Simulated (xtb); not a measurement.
# GFN0-xTB run of CH9GeOSi2 (SMILES [SiH2]O[SiH2][CH2][GeH3])

Aim: the vertical doublet–quartet gap of CH9GeOSi2 at GFN0-xTB, from 2 runs. 

The results are computed with xtb 6.7.1.

17 further runs of the same task are left out: 17 set aside as unsound or not needed.

### Step 1. The structure to begin with

The species is CH9GeOSi2 (14 atoms), meant as a doublet with charge 0. As SMILES, `[SiH2]O[SiH2][CH2][GeH3]`. Geometry: a GFN2-xTB relaxation, a rough one for these elements and not checked as a minimum. This is one conformer, not always the lowest.

Bond lengths: Si1–O2 1.626 Å, O2–Si3 1.617 Å, Si3–C4 1.899 Å, C4–Ge5 1.960 Å, Si1–H6 1.460 Å, Si1–H7 1.456 Å, Si3–H8 1.463 Å, Si3–H9 1.463 Å, C4–H10 1.090 Å, C4–H11 1.090 Å, Ge5–H12 1.498 Å, Ge5–H13 1.497 Å, Ge5–H14 1.504 Å. Some angles: Si1–O2–Si3 152.2°, O2–Si3–C4 110.5°, Si3–C4–Ge5 113.7°, O2–Si1–H6 108.9°, O2–Si1–H7 108.0°, O2–Si3–H8 104.5°, O2–Si3–H9 106.7°, C4–Si3–H8 110.2°, C4–Si3–H9 111.1°, Si3–C4–H10 109.1°.

### Step 2. Energy and gradient at GFN0-xTB

input.inp

```
$chrg 0
$spin 1
$end
```

struc.xyz

```xyz
14

Si    -0.76898000     2.07506000     1.50937000
O     -1.53276000     0.97757000     0.58339000
Si    -1.54633000    -0.32421000    -0.37604000
C      0.02914000    -1.35334000    -0.12200000
Ge     1.66909000    -0.43191000    -0.67213000
H      0.13950000     1.37954000     2.41608000
H     -0.14744000     3.05252000     0.62742000
H     -2.72135000    -1.08364000     0.05169000
H     -1.63848000     0.16817000    -1.75094000
H     -0.05289000    -2.27779000    -0.69279000
H      0.11921000    -1.63744000     0.92656000
H      1.64237000    -0.05772000    -2.12214000
H      1.93458000     0.82371000     0.09934000
H      2.87435000    -1.31052000    -0.47781000
```

Command:

```console
$ xtb struc.xyz --gfn 0 --grad --json -I input.inp > struc.out 2> xtb.err
```

Output, shortened:

```text
* xtb version 6.7.1
[...]
          :  # basis functions                  56          :
[...]
          :  # electrons                        31          :
[...]
 Zeroth order Hamiltonian       ...        0 min,  0.001 sec (  9.248%)
[...]
         ::                     SUMMARY                     ::
         :::::::::::::::::::::::::::::::::::::::::::::::::::::
         :: total energy             -16.090596397422 Eh    ::
         :: gradient norm              0.023359267124 Eh/a0 ::
         :: HOMO-LUMO gap              2.268056923086 eV    ::
         ::.................................................::
         :: H0 energy                -16.029071917312 Eh    ::
         :: repulsion energy           0.159800714931 Eh    ::
         :: electrostat energy        -0.216666654635 Eh    ::
         :: -> Gsolv                   0.000000000000 Eh    ::
         ::    -> Gsasa                0.000000000000 Eh    ::
         ::    -> Gshift               0.000000000000 Eh    ::
         :: dispersion energy         -0.004658540406 Eh    ::
         :: short-range corr.         -0.000000000000 Eh    ::
         :: add. restraining           0.000000000000 Eh    ::
         :: total charge               0.000000000000 e     ::
         :::::::::::::::::::::::::::::::::::::::::::::::::::::
[...]
        16        1.0000           -0.3174975              -8.6395 (HOMO)
        17                         -0.2341479              -6.3715 (LUMO)
[...]
     #   Z          covCN         q      C6AA      α(0)
     1  14 Si       2.683     0.601   194.344    29.887
     2   8 O        1.540    -0.717    28.035     7.156
     3  14 Si       3.625     0.673   132.096    21.283
     4   6 C        3.613    -0.712    44.611     9.740
     5  32 Ge       3.772     0.650   173.411    23.482
     6   1 H        0.919    -0.118     6.239     3.907
     7   1 H        0.920    -0.114     6.088     3.859
     8   1 H        0.918    -0.093     5.325     3.609
     9   1 H        0.918    -0.102     5.650     3.718
    10   1 H        0.925     0.162     1.316     1.794
    11   1 H        0.925     0.182     1.195     1.710
    12   1 H        0.938    -0.136     7.024     4.144
    13   1 H        0.938    -0.136     6.980     4.131
    14   1 H        0.937    -0.138     7.110     4.169
[...]
     #   Z sym  total        # sym  WBO       # sym  WBO       # sym  WBO
 ---------------------------------------------------------------------------
     1  14 Si   3.137 --     2 O    1.188     7 H    0.925     6 H    0.920
     2   8 O    2.370 --     1 Si   1.188     3 Si   1.115
     3  14 Si   3.988 --     2 O    1.115     4 C    0.908     8 H    0.885
                             9 H    0.872
     4   6 C    3.890 --     5 Ge   1.025    10 H    0.918    11 H    0.917
                             3 Si   0.908
     5  32 Ge   3.929 --     4 C    1.025    12 H    0.905    13 H    0.902
                            14 H    0.901
     6   1 H    0.958 --     1 Si   0.920
     7   1 H    0.959 --     1 Si   0.925
     8   1 H    0.918 --     3 Si   0.885
     9   1 H    0.921 --     3 Si   0.872
    10   1 H    0.982 --     4 C    0.918
[...]
          | TOTAL ENERGY              -16.090596397422 Eh   |
          | GRADIENT NORM               0.023359267124 Eh/α |
          | HOMO-LUMO GAP               2.268056923086 eV   |
           -------------------------------------------------
[...]
```

Standard error:

```text
normal termination of xtb
```

Run time: 0.083 s. Hardware: 1 thread of AMD EPYC, shared host.

### Step 3. The quartet at the same level

.CHRG

```
0
```

.UHF

```
3
```

coord

```
$coord angs
    -0.7689800     2.0750600     1.5093700  Si
    -1.5327600     0.9775700     0.5833900  O
    -1.5463300    -0.3242100    -0.3760400  Si
     0.0291400    -1.3533400    -0.1220000  C
     1.6690900    -0.4319100    -0.6721300  Ge
     0.1395000     1.3795400     2.4160800  H
    -0.1474400     3.0525200     0.6274200  H
    -2.7213500    -1.0836400     0.0516900  H
    -1.6384800     0.1681700    -1.7509400  H
    -0.0528900    -2.2777900    -0.6927900  H
     0.1192100    -1.6374400     0.9265600  H
     1.6423700    -0.0577200    -2.1221400  H
     1.9345800     0.8237100     0.0993400  H
     2.8743500    -1.3105200    -0.4778100  H
$end
```

Command:

```console
$ xtb coord --json --gfn0 --grad > out.txt 2> xtb.err
```

Output, shortened:

```text
* xtb version 6.7.1
[...]
[WARNING] Please study the warnings concerning your input carefully
-1- prog_main_parseArguments: The use of '--gfn0' is discouraged, please use '--gfn 0' next time
########################################################################
[...]
          :  # basis functions                  56          :
[...]
          :  # electrons                        31          :
[...]
 Zeroth order Hamiltonian       ...        0 min,  0.001 sec (  9.080%)
[...]
         ::                     SUMMARY                     ::
         :::::::::::::::::::::::::::::::::::::::::::::::::::::
         :: total energy             -15.892526255200 Eh    ::
         :: gradient norm              0.087998413240 Eh/a0 ::
         :: HOMO-LUMO gap              0.351235502576 eV    ::
         ::.................................................::
         :: H0 energy                -15.831001775090 Eh    ::
         :: repulsion energy           0.159800714931 Eh    ::
         :: electrostat energy        -0.216666654635 Eh    ::
         :: -> Gsolv                   0.000000000000 Eh    ::
         ::    -> Gsasa                0.000000000000 Eh    ::
         ::    -> Gshift               0.000000000000 Eh    ::
         :: dispersion energy         -0.004658540406 Eh    ::
         :: short-range corr.         -0.000000000000 Eh    ::
         :: add. restraining           0.000000000000 Eh    ::
         :: total charge               0.000000000000 e     ::
         :::::::::::::::::::::::::::::::::::::::::::::::::::::
[...]
        17        0.9989           -0.2341479              -6.3715 (HOMO)
        18        0.0011           -0.2212403              -6.0203 (LUMO)
[...]
          | TOTAL ENERGY              -15.892526255200 Eh   |
          | GRADIENT NORM               0.087998413240 Eh/α |
          | HOMO-LUMO GAP               0.351235502576 eV   |
           -------------------------------------------------
[...]
```

Standard error:

```text
normal termination of xtb
```

Run time: 0.083 s. Hardware: 1 thread of AMD EPYC, shared host.

### Step 4. Summary of results

Level: GFN0-xTB.

| quantity | value |
| --- | --- |
| doublet: total energy | -16.09060 Eh |
| doublet: dipole moment | 1.77 D |
| doublet: HOMO energy (partly filled) | -8.64 eV |
| doublet: LUMO energy | -6.37 eV |
| doublet: dispersion energy | -12.23 kJ/mol |
| doublet: largest force on an atom | 0.482 eV/Å |
| doublet: mean polarisability (D4 model) | 122.6 bohr³ |
| quartet: total energy | -15.89253 Eh |
| quartet: dipole moment | 7.37 D |
| quartet: HOMO energy (partly filled) | -6.37 eV |
| quartet: LUMO energy | -6.02 eV |
| quartet: dispersion energy | -12.23 kJ/mol |
| quartet: largest force on an atom | 3.170 eV/Å |
| quartet: mean polarisability (D4 model) | 122.6 bohr³ |
| vertical energy of the quartet above the doublet | 5.390 eV |

The method runs without spin polarisation, so open shells lack the exchange term that lowers high spin: such gaps come out too high and can have the wrong sign. The largest force (doublet) is 0.48 eV/Å: the shape isn't a stationary point for this species at this level. At this shape the quartet lies 5.39 eV (124 kcal/mol) above the doublet.
